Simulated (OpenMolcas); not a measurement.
**Al, step by step**

Aim: a series of 9 runs (ROHF/def2-SVP, CASSCF(3,4)/def2-SVP, CASPT2(3,4)/def2-SVP, CASPT2[IPEA 0](3,4)/def2-SVP, SC-NEVPT2(3,4)/def2-SVP, PC-NEVPT2(3,4)/def2-SVP, MC-PDFT[tPBE](3,4)/def2-SVP, MC-PDFT[ftPBE](3,4)/def2-SVP, and more) of Al. 

The calculation is run with OpenMolcas 26.06.

68 further runs of the same task are left out: 68 set aside as unsound or not needed.

## Step 1: A single-point energy at ROHF/def2-SVP (run 1)

mol.xyz reads:

```xyz
1

Al     0.000000     0.000000     0.000000
```

step1.input reads:

```
&GATEWAY
  BasLib=$CurrDir
  Coord=mol.xyz
  Basis=def2-SVP
  Group=NoSym

&SEWARD

&SCF
  UHF
  Spin=2
  PrOrbitals=0

&RASSCF
  FileOrb=$Project.UnaOrb
  Spin=2
  Nactel=1 0 0
  Inactive=6
  Ras2=1
  OutOrbitals=Canonical
  OrbListing=Nothing
```

The basis set def2-SVP is read from a file made from the Basis Set Exchange's data (not shown).

On the command line:

```sh
export MOLCAS_MEM=1860
pymolcas step1.input > step1.log
```

Standard output:

```text
--- Start Module: gateway ---
[...]
--- Stop Module: gateway /rc=_RC_ALL_IS_WELL_ ---
[...]
      Basis functions           18
[...]
--- Start Module: scf ---
[...]
       Convergence after   8 Iterations
[...]
::    Total SCF energy                               -241.7893366379
[...]
      Total spin, S                                     0.5040268417
[...]
--- Stop Module: scf /rc=_RC_ALL_IS_WELL_ ---
[...]
--- Start Module: rasscf ---
[...]
      Number of active orbitals                  1
[...]
      Spin quantum number                      0.5
[...]
      Active orbitals                            1
[...]
      Number of CSFs                             1
[...]
      Number of root(s) required                 1
[...]
      Convergence after  7 iterations
[...]
      printout of CI-coefficients larger than  0.05 for root  1
      energy=    -241.786889
      conf/sym  1     Coeff  Weight
             1  u   1.00000 1.00000
      Natural orbitals and occupation numbers for root  1
      sym 1:   1.000000
      ************************************************************************************************************************
      *                                                    Final results                                                     *
[...]
::    RASSCF root number  1 Total energy:   -241.78688950
[...]
      Total electronic charge=   13.000000
      Total            charge=   -0.000000
[...]
      Dipole Moment (debye):
      Origin of the operator (angstrom)=    0.0000    0.0000    0.0000
                   X= -6.0154E-14               Y=  2.2601E-14               Z= -2.3919E-13           Total=  2.4767E-13
      Quadrupole Moment (debye*angstrom):
[...]
--- Stop Module: rasscf /rc=_RC_ALL_IS_WELL_ ---
[...]
```

Run time: 5.7 s. Hardware: 1 thread of AMD EPYC 7R43 (Zen 3), shared host; peak memory 0.37 GiB.

## Step 2: The Al atom: a single-point energy at CASSCF(3,4)/def2-SVP (run 2)

mol.xyz is that of step 1.

step2.inp reads:

```
&gateway
 baslib=$CurrDir
 coord=mol.xyz
 basis=def2-SVP
 group=NoSym

&seward

&rasscf
 fileorb=$CurrDir/step1.RasOrb
 spin=2
 nactel=3 0 0
 inactive=5
 ras2=4
 orblisting=Nothing
```

The basis set def2-SVP is read from a file made from the Basis Set Exchange's data (not shown).

Run the same way, it converges to -241.81034 Eh (log not shown).

Runs 3 to 8 aren't shown in full; the table further down has their settings and results.

## Step 3: The Al atom: the energy at MRCI(3,4)/def2-SVP (run 9)

mol.xyz is that of step 2.

step9.inp reads:

```
&GATEWAY
 BasLib
 $CurrDir
 Coord
 mol.xyz
 Basis
 def2-SVP
 Group
 NoSym

&SEWARD

&RASSCF
 FileOrb
 $CurrDir/step2.RasOrb
 Spin
 2
 Nactel
 3 0 0
 Inactive
 5
 Ras2
 4
 OrbListing
 Nothing

&MOTRA
 LumOrb
 Frozen
 5

&GUGA
 Electrons
 3
 Spin
 2
 Inactive
 0
 Active
 4
 CIAll
 1

&MRCI
 SDCI
```

The basis set def2-SVP is read from a file made from the Basis Set Exchange's data (not shown).

Run the same way, it converges to -241.83361 Eh (log not shown).

## Step 4: The series

```csv
run,level,active rule,inactive,energy (Eh),dipole moment (D) of the reference,wall time
1,ROHF/def2-SVP,–,–,-241.786890,0.00,5.7 s
2,"CASSCF(3,4)/def2-SVP",full valence,5,-241.810336,0.00,4.5 s
3,"CASPT2(3,4)/def2-SVP",full valence,5,-241.825461,0.00,4.2 s
4,"CASPT2[IPEA 0](3,4)/def2-SVP",full valence,5,-241.828508,0.00,3.9 s
5,"SC-NEVPT2(3,4)/def2-SVP",full valence,5,-241.826938,0.00,3.6 s
6,"PC-NEVPT2(3,4)/def2-SVP",full valence,5,-241.826990,0.00,4.2 s
7,"MC-PDFT[tPBE](3,4)/def2-SVP",full valence,5,-242.138678,0.00,4.5 s
8,"MC-PDFT[ftPBE](3,4)/def2-SVP",full valence,5,-242.195956,0.00,3.3 s
9,"MRCI(3,4)/def2-SVP",full valence,5,-241.833608,0.00,3.3 s
```

## Step 5: Results

| quantity | value |
| --- | --- |
| Al atom, run 9: total energy | -241.83361 Eh |
| Al atom, run 9: dipole moment (CASSCF density) | 0.00 D |

In words: Below the ROHF energy at the same shape and in the same basis (def2-SVP): CASSCF(3,4) -23.4 mEh; CASPT2(3,4) -38.6 mEh; CASPT2[IPEA 0](3,4) -41.6 mEh; SC-NEVPT2(3,4) -40.0 mEh; PC-NEVPT2(3,4) -40.1 mEh; MRCI(3,4) -46.7 mEh. Active-space methods hold only the correlation inside their space unless a perturbation or CI step follows. All runs together took 37 s, the longest 5.7 s.
